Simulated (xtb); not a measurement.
# GFN2-xTB run of SiN2H5F (SMILES N[SiH](N)F)

Aim: an optimisation with harmonic vibrations of SiN2H5F. 

Program for the calculation: xtb 6.7.1.

15 further runs of the same task are left out: 15 set aside as unsound or not needed.

## (1) Starting point

SiN2H5F has 9 atoms, charge 0, and is taken as a singlet. As SMILES, `N[SiH](N)F`. Geometry: relaxed at PBE0-D4/def2-TZVP. This is one conformer, not always the lowest. The run starts from this shape.

Bond lengths: N1–Si2 1.699 Å, Si2–N3 1.694 Å, Si2–F4 1.604 Å, N1–H5 1.006 Å, N1–H6 1.006 Å, Si2–H7 1.482 Å, N3–H8 1.006 Å, N3–H9 1.007 Å. Some angles: N1–Si2–N3 107.9°, N1–Si2–F4 103.7°, N3–Si2–F4 116.3°, N1–Si2–H7 118.9°, N3–Si2–H7 106.1°, F4–Si2–H7 104.4°, Si2–N1–H5 121.0°, Si2–N1–H6 121.2°, Si2–N3–H8 121.4°, Si2–N3–H9 121.8°.

## (2) An optimisation with harmonic vibrations at GFN2-xTB

Input file struc.xyz:

```xyz
9

N     -0.74530000     1.09120000    -0.55380000
Si     0.36060000    -0.18770000    -0.38670000
N      0.24390000    -0.77220000     1.19850000
F     -0.05670000    -1.20680000    -1.55240000
H     -1.09120000     1.36290000    -1.45840000
H     -0.77230000     1.84710000     0.10880000
H      1.79980000     0.07440000    -0.62420000
H      0.99530000    -1.28970000     1.62250000
H     -0.64550000    -0.96550000     1.62860000
```

On the command line:

```
xtb struc.xyz --ohess vtight --gfn2 --chrg 0 -u 0 -P 1 > xtb.out
```

The program printed:

```text
* xtb version 6.7.1
[...]
          :  # basis functions                  27          :
[...]
          :  # electrons                        26          :
[...]
          :  Hamiltonian                  GFN2-xTB          :
[...]
          :  net charge                          0          :
          :  unpaired electrons                  0          :
[...]
   *** convergence criteria satisfied after 12 iterations ***
[...]
   *** GEOMETRY OPTIMIZATION CONVERGED AFTER 19 ITERATIONS ***
[...]
   *** convergence criteria satisfied after 3 iterations ***
[...]
         ::                     SUMMARY                     ::
         :::::::::::::::::::::::::::::::::::::::::::::::::::::
         :: total energy             -14.950417588209 Eh    ::
         :: gradient norm              0.000070382665 Eh/a0 ::
         :: HOMO-LUMO gap              6.876879502358 eV    ::
         ::.................................................::
         :: SCC energy               -15.083649563355 Eh    ::
         :: -> isotropic ES            0.051543183930 Eh    ::
         :: -> anisotropic ES          0.004203751635 Eh    ::
         :: -> anisotropic XC          0.002145975995 Eh    ::
         :: -> dispersion             -0.004207605667 Eh    ::
         :: repulsion energy           0.133231975145 Eh    ::
         :: add. restraining           0.000000000000 Eh    ::
         :: total charge               0.000000000000 e     ::
         :::::::::::::::::::::::::::::::::::::::::::::::::::::
[...]
        13        2.0000           -0.3847467             -10.4695 (HOMO)
        14                         -0.1320260              -3.5926 (LUMO)
[...]
     #   Z          covCN         q      C6AA      α(0)
     1   7 N        2.541    -0.395    30.262     8.170
     2  14 Si       3.269     0.564   123.663    22.827
     3   7 N        2.541    -0.412    30.729     8.233
     4   9 F        0.705    -0.300    12.329     4.146
     5   1 H        0.861     0.156     1.360     1.827
     6   1 H        0.861     0.151     1.396     1.851
     7   1 H        0.921    -0.075     4.752     3.409
     8   1 H        0.861     0.148     1.414     1.863
     9   1 H        0.861     0.161     1.326     1.804
[...]
     #   Z sym  total        # sym  WBO       # sym  WBO       # sym  WBO
 ---------------------------------------------------------------------------
     1   7 N    3.209 --     2 Si   1.146     6 H    0.973     5 H    0.969
     2  14 Si   4.177 --     1 N    1.146     3 N    1.119     4 F    1.025
                             7 H    0.870
     3   7 N    3.180 --     2 Si   1.119     8 H    0.972     9 H    0.962
     4   9 F    1.142 --     2 Si   1.025
     5   1 H    0.976 --     1 N    0.969
     6   1 H    0.977 --     1 N    0.973
     7   1 H    0.994 --     2 Si   0.870
     8   1 H    0.978 --     3 N    0.972
     9   1 H    0.974 --     3 N    0.962
 ---------------------------------------------------------------------------
[...]
molecular dipole:
                 x           y           z       tot (Debye)
 q only:        0.081       0.549       0.524
   full:        0.052       0.564       0.534       1.979
molecular quadrupole (traceless):
[...]
 projected vibrational frequencies (cm⁻¹)
eigval :       -0.00    -0.00    -0.00     0.00     0.00     0.00
eigval :      177.42   195.59   207.87   251.87   290.93   477.67
eigval :      538.90   652.34   689.89   752.30   809.80   817.15
eigval :      920.51   968.54  1514.73  1518.84  2328.39  3489.71
eigval :     3494.88  3529.80  3535.40
 reduced masses (amu)
   1: 13.61   2: 13.87   3: 20.48   4: 17.12   5: 15.24   6: 18.58   7:  3.18   8:  6.27
   9: 14.27  10:  9.21  11: 18.41  12:  4.17  13:  3.76  14:  2.28  15:  2.23  16: 18.07
[...]
         ::                  THERMODYNAMIC                  ::
         :::::::::::::::::::::::::::::::::::::::::::::::::::::
         :: total free energy         -14.917600645031 Eh   ::
         ::.................................................::
         :: total energy              -14.950417588209 Eh   ::
         :: zero point energy           0.061880728474 Eh   ::
         :: G(RRHO) w/o ZPVE           -0.029063785296 Eh   ::
         :: G(RRHO) contrib.            0.032816943178 Eh   ::
         :::::::::::::::::::::::::::::::::::::::::::::::::::::
[...]
          | TOTAL ENERGY              -14.950417588209 Eh   |
          | TOTAL ENTHALPY            -14.881099687462 Eh   |
          | TOTAL FREE ENERGY         -14.917600645031 Eh   |
          | GRADIENT NORM               0.000070386732 Eh/α |
[...]
```

Standard error:

```text
normal termination of xtb
```

It also wrote vibspectrum:

```text
$vibrational spectrum
#  mode     symmetry     wave number   IR intensity    selection rules
#                         cm**(-1)      (km*mol⁻¹)        IR
     1                      -0.00         0.00000          -
     2                      -0.00         0.00000          -
     3                      -0.00         0.00000          -
     4                       0.00         0.00000          -
     5                       0.00         0.00000          -
     6                       0.00         0.00000          -
     7        a            177.42        14.48941         YES
     8        a            195.59         5.92806         YES
     9        a            207.87        11.13415         YES
    10        a            251.87         9.93566         YES
    11        a            290.93        32.82969         YES
    12        a            477.67       204.57139         YES
    13        a            538.90       225.50725         YES
    14        a            652.34       122.45110         YES
    15        a            689.89        79.83881         YES
    16        a            752.30       114.16974         YES
    17        a            809.80        28.08218         YES
    18        a            817.15       128.22574         YES
    19        a            920.51       273.77151         YES
    20        a            968.54       273.85787         YES
    21        a           1514.73        88.15209         YES
    22        a           1518.84        26.71920         YES
    23        a           2328.39       285.67269         YES
    24        a           3489.71         2.16590         YES
    25        a           3494.88         4.97423         YES
    26        a           3529.80         0.51962         YES
    27        a           3535.40         0.43756         YES
$end
```

It took 0.22 s on 1 thread of Intel Xeon Platinum 8488C (Sapphire Rapids), shared host.

## (3) What came out

At GFN2-xTB:

| quantity | value |
| --- | --- |
| total energy at the end | -14.95042 Eh |
| dipole moment | 1.98 D |
| HOMO energy | -10.47 eV |
| LUMO energy | -3.59 eV |
| HOMO–LUMO gap | 6.88 eV |
| dispersion energy | -11.05 kJ/mol |
| mean polarisability (D4 model) | 54.1 bohr³ |
| lowest harmonic wavenumber | 177 cm⁻¹ |
| highest harmonic wavenumber | 3535 cm⁻¹ |
| zero-point energy | 162.5 kJ/mol |

**Reading.** At the final geometry: Bond lengths: N1–Si2 1.715 Å, Si2–N3 1.712 Å, Si2–F4 1.619 Å, N1–H5 1.007 Å, N1–H6 1.005 Å, Si2–H7 1.453 Å, N3–H8 1.005 Å, N3–H9 1.007 Å. Some angles: N1–Si2–N3 105.7°, N1–Si2–F4 103.0°, N3–Si2–F4 115.5°, N1–Si2–H7 121.2°, N3–Si2–H7 108.1°, F4–Si2–H7 103.8°, Si2–N1–H5 118.0°, Si2–N1–H6 118.8°, Si2–N3–H8 119.3°, Si2–N3–H9 119.1°. All 21 modes are real, so the shape is a minimum at this level. Mulliken charges run from -0.41 on N3 to +0.56 on Si2.
